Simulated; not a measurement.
# SnGeF: a series of runs

Runs on SnGeF, each read by itself: gap and moments.

Computed with an electronic-structure code (DFT PBE+D3(BJ), scalar-relativistic, plane waves, PAW, unless a step's input says otherwise).

6 further runs of the same task are left out: 6 set aside as unsound or not needed.

### Step 1. The starting structure

It takes space group Cm (No. 8, monoclinic). The conventional cell has a = 7.514 Å, b = 4.338 Å, c = 16.277 Å, α = 90.00°, β = 90.00°, γ = 90.00°. Ge (site symmetry m) has 1 F at 1.88 Å as nearest neighbours. Sn (site symmetry m) is surrounded by 3 Ge at 2.62 Å and 2 F at 2.75 Å. Around F (site symmetry m) lie 1 Ge at 1.88 Å.

Coordinates:

```cif
data_structure
_symmetry_space_group_name_H-M 'P 1'
_symmetry_Int_Tables_number 1
_cell_length_a 4.3384
_cell_length_b 4.3384
_cell_length_c 16.2771
_cell_angle_alpha 90.000
_cell_angle_beta 90.000
_cell_angle_gamma 120.000
_cell_volume 265.32
loop_
_atom_site_label
_atom_site_type_symbol
_atom_site_fract_x
_atom_site_fract_y
_atom_site_fract_z
_atom_site_occupancy
Ge1 Ge 0.33333 0.66667 0.29349 1
Sn1 Sn 0.66667 0.33333 0.24574 1
F1 F 0.77778 0.88889 0.34656 1
```

### Step 2. F at a grid point over the surface, its height relaxed

The input, input.yaml:

```yaml
crystal:
  lattice:
    - [4.3384063333, 0.0, 0.0]
    - [-2.1692031666, 3.7571700966, 0.0]
    - [0.0, 0.0, 16.2770937216]
  atoms:
    - { symbol: Ge, position: [0.3333333333, 0.6666666667, 0.2934856679] }
    - { symbol: Sn, position: [0.6666666667, 0.3333333333, 0.2457441155] }
    - { symbol: F, position: [0.7777777778, 0.8888888889, 0.3465554661], spin: 1.0 }
basis:
  ecutwfc: 420
kpoints:
  mp_grid: { grid: [6, 6, 1] }
hamiltonian:
  xc: pbe
  pseudopotentials: { kind: paw, paw: { folder: soft_1 } }
  dispersion: d3bj
scf:
  occupations: { method: gaussian, width: 0.05 }
output:
  forces: true
  eigenvalues: true
  populations: true
magnetization:
  spin_polarized: true
relax:
  adjacent_minimum: "off"
  f_tol: 0.025
  max_steps: 16
  constraints: [{ sites: [0, 1] }, { sites: [2], fix: xy }]
efield:
  axis: 3
  dipole_correction: true
  ramp_width: 0.04
```

Launch:

```bash
$ dft run input.yaml --threads 1 --pin off --max-ram 3072MiB --backend cpu --events-out ev --progress --plain --runs-dir out
```

The program printed, cut to the lines that bear on the results:

```text
Warning: RAYON_NUM_THREADS=1 ignored (pool sized by the plan → 1); use --threads N
[...]
Pseudopotentials: kind: paw
Pseudopotential: Ge, paw, valence charge 14, recommended cutoff 420 eV (normal), <dir>
Pseudopotential: Sn, paw, valence charge 14, recommended cutoff 420 eV (normal), <dir>
Pseudopotential: F, paw, valence charge 7, recommended cutoff 420 eV (normal), <dir>
Functional definition: PBE
[...]
Crystal: 3 atoms, lattice volume = 265.319 Å³
Basis set: ecut = 420 eV, 5185 PW (Γ), exchange–correlation on 60×60×240 points (8 copies of the dense FFT grid, shifted against one another)
Bands: 22, of which v1, the nominal top of the filled ones, is band 18 counted from 1 (17 counted from 0)
Symmetry: 2 space group operations
k-points: 13 of 36 (time reversal used)
[...]
Starting moments: Σ|m| = 1 μB on 1 of 3 sites
[...]
SCF iter   1: F=—  HF=-11126.767743 eV  |F-HF|=—  |Δ(HF+E_count)|=         —  Δρ=3.78e-2 (↑8.65e-3 ↓3.78e-2)  dr2=3.76e0  dr2_m=1.05e0  M=0.176 μB ∫|m|=0.251 μB  β_m=0.30  ethr=3.10e-3  p=-0.000 e·Å  D=-1.90e-6 V/Å  ΔV_dip=0.00 eV  dr2_dipole=1.42e-1  V_vac-E_F(+/−)=5.76/5.76 eV  [...]
spin=Collinear: LDOS preconditioning applied to the charge; magnetization (m = ρ↑ − ρ↓) channel mixes plain (no charge-response kernel on spin).
[...]
spin-set hold released at iteration 7 (site moments contracting): the magnetisation degrees of freedom join the quasi-Newton model from the next iteration; the mixer history was flushed
[...]
density mixer auto → msr1: a metal under ldos (density of states about μ 0.99 of a free-electron gas's, 40 screened modes)
[...]
WARN: the starting moments were not kept: the SCF closed with an absolute magnetisation of 1.9e-4 μB, where they sum to 1 μB in size (1 site). That is at most 0.1 of that sum. Measured as dr2_m measures the in/out step, that magnetisation stands 4.1e-9 eV from none, at or under the [...]
SCF converged after 16 iterations
Magnetization: 0.0000 μB (17.5000 up, 17.5000 down)
Absolute magnetization: 0.0000 μB (∫|ρ↑−ρ↓|, with the PAW one-centre terms)
Spin contamination: 0.0000 ħ² per cell (⟨S²⟩ above its minimum at these occupations)
Per-site moments (μB) at R_I (Å): [(2.1437823804695673e-6, 0.8317215932420636), (3.762781628944837e-6, 1.081804180969103), (2.9096437567226364e-6, 0.8317215932420636)]
Free energy (F): -11126.290282 eV
[...]
E sigma→0 (E₀):  -11126.287197 eV
Entropy (-TS):   -0.006170 eV (-2.057 meV/atom)
Fermi energy:    -2.298550 eV
Dipole field:    D = -0.122173 V/Å  (p = -0.179135 e·Å, saw-weighted, corrected)
Work function:   Φ+ = 6.3268 eV   Φ− = 4.3381 eV
Levels:          The Fermi level and band energies are counted from a zero that moves with the ramp; work functions are not
[...]
--- Forces (eV/Å), atoms counted from 1 ---
  atom   1  Ge     1.08785691     0.62807448     0.44928028
  atom   2  Sn    -0.45820953    -0.26454739    -0.44842006
  atom   3  F     -0.62964642    -0.36352653    -0.00085347
[...]
--- Band table (eV; the first three rows and the last of 26) ---
[... band rows left out ...]
[...]
--- Relaxed structure (4 steps of the walk, 4 accepted, 0 SCFs on fresh bases) ---
  F+E_penalty+E_count = -11126.29028214 eV   max|allowed force component| = 8.535e-4 eV/Å
  atoms:
    - { symbol: Ge, position: [0.3333333333, 0.6666666666499999, 0.29348566789999997] }
    - { symbol: Sn, position: [0.6666666666999999, 0.33333333334999987, 0.24574411549999997] }
    - { symbol: F, position: [0.7777777778, 0.8888888888999997, 0.3629120314436135] }
--- Löwdin populations: 3 sites ---
  site symbol       q [e]    m [muB]
     0     Ge     13.7642     0.0000
     1     Sn     13.5971     0.0000
     2      F      7.5022     0.0000
  spilling = 0.003901 (of n_electrons = 35.000000)
```

Caution: the run may have ended on a state that is not the lowest.

It took 37 s on 1 thread of AMD EPYC 9R45 (Zen 5), shared host; peak memory 0.58 GiB.

### Step 3. F at a grid point over the surface, its height relaxed

input.yaml: that of step 2 with these lines changed.

```diff
@@ -8,3 +8,3 @@
     - { symbol: Sn, position: [0.6666666667, 0.3333333333, 0.2457441155] }
-    - { symbol: F, position: [0.7777777778, 0.8888888889, 0.3465554661], spin: 1.0 }
+    - { symbol: F, position: [1.0, 0.8888888889, 0.2670718264], spin: 1.0 }
 basis:
```

Launch:

```bash
$ dft run input.yaml --threads 1 --pin off --max-ram 3072MiB --backend cpu --events-out ev --progress --plain --runs-dir out
```

The program printed, cut to the lines that bear on the results:

```text
Warning: RAYON_NUM_THREADS=1 ignored (pool sized by the plan → 1); use --threads N
[...]
[... 5 set-up lines as earlier in the session ...]
[...]
Crystal: 3 atoms, lattice volume = 265.319 Å³
Basis set: ecut = 420 eV, 5185 PW (Γ), exchange–correlation on 60×60×240 points (8 copies of the dense FFT grid, shifted against one another)
Bands: 22, of which v1, the nominal top of the filled ones, is band 18 counted from 1 (17 counted from 0)
Symmetry: 1 space group operations
k-points: 20 of 36 (time reversal used)
[...]
Starting moments: Σ|m| = 1 μB on 1 of 3 sites
[...]
Levels:          The Fermi level and band energies are counted from a zero that moves with the ramp; work functions are not
[...]
--- Forces (eV/Å), atoms counted from 1 ---
  atom   1  Ge    -0.65731629     0.56218695    -0.03175079
  atom   2  Sn     0.30775385    -0.16303328     0.04359782
  atom   3  F      0.34956174    -0.39915132    -0.01182245
[...]
--- Band table (eV; the first three rows and the last of 40) ---
[... band rows left out ...]
[...]
--- Relaxed structure (10 steps of the walk, 10 accepted, 0 SCFs on fresh bases) ---
  F+E_penalty+E_count = -11126.01315389 eV   max|allowed force component| = 1.182e-2 eV/Å
  atoms:
    - { symbol: Ge, position: [0.3333333333, 0.6666666667, 0.2934856679] }
    - { symbol: Sn, position: [0.6666666667, 0.3333333333, 0.24574411550000003] }
    - { symbol: F, position: [1.0, 0.8888888888999998, 0.35355624979167544] }
--- Löwdin populations: 3 sites ---
  site symbol       q [e]    m [muB]
     0     Ge     13.7977    -0.0000
     1     Sn     13.5380    -0.0000
     2      F      7.5294    -0.0000
  spilling = 0.003854 (of n_electrons = 35.000000)
```

Caution: the run may have ended on a state that is not the lowest.

Run time: 3 min. Hardware: 1 thread of AMD EPYC 9R45 (Zen 5), shared host; peak memory 0.63 GiB.

### Step 4. Results

| step | level | gap on the mesh (eV) | largest spin moment (μB) | time |
| --- | --- | --- | --- | --- |
| 2 | PBE+D3(BJ), scalar-relativistic | metal | 0.00 | 37 s |
| 3 | PBE+D3(BJ), scalar-relativistic | metal | 0.00 | 3 min |

A relaxation can end in another state than it starts from.

Each row holds for the state that its run reached, which need not be the ground state, so the rows aren't joined into a trend here.
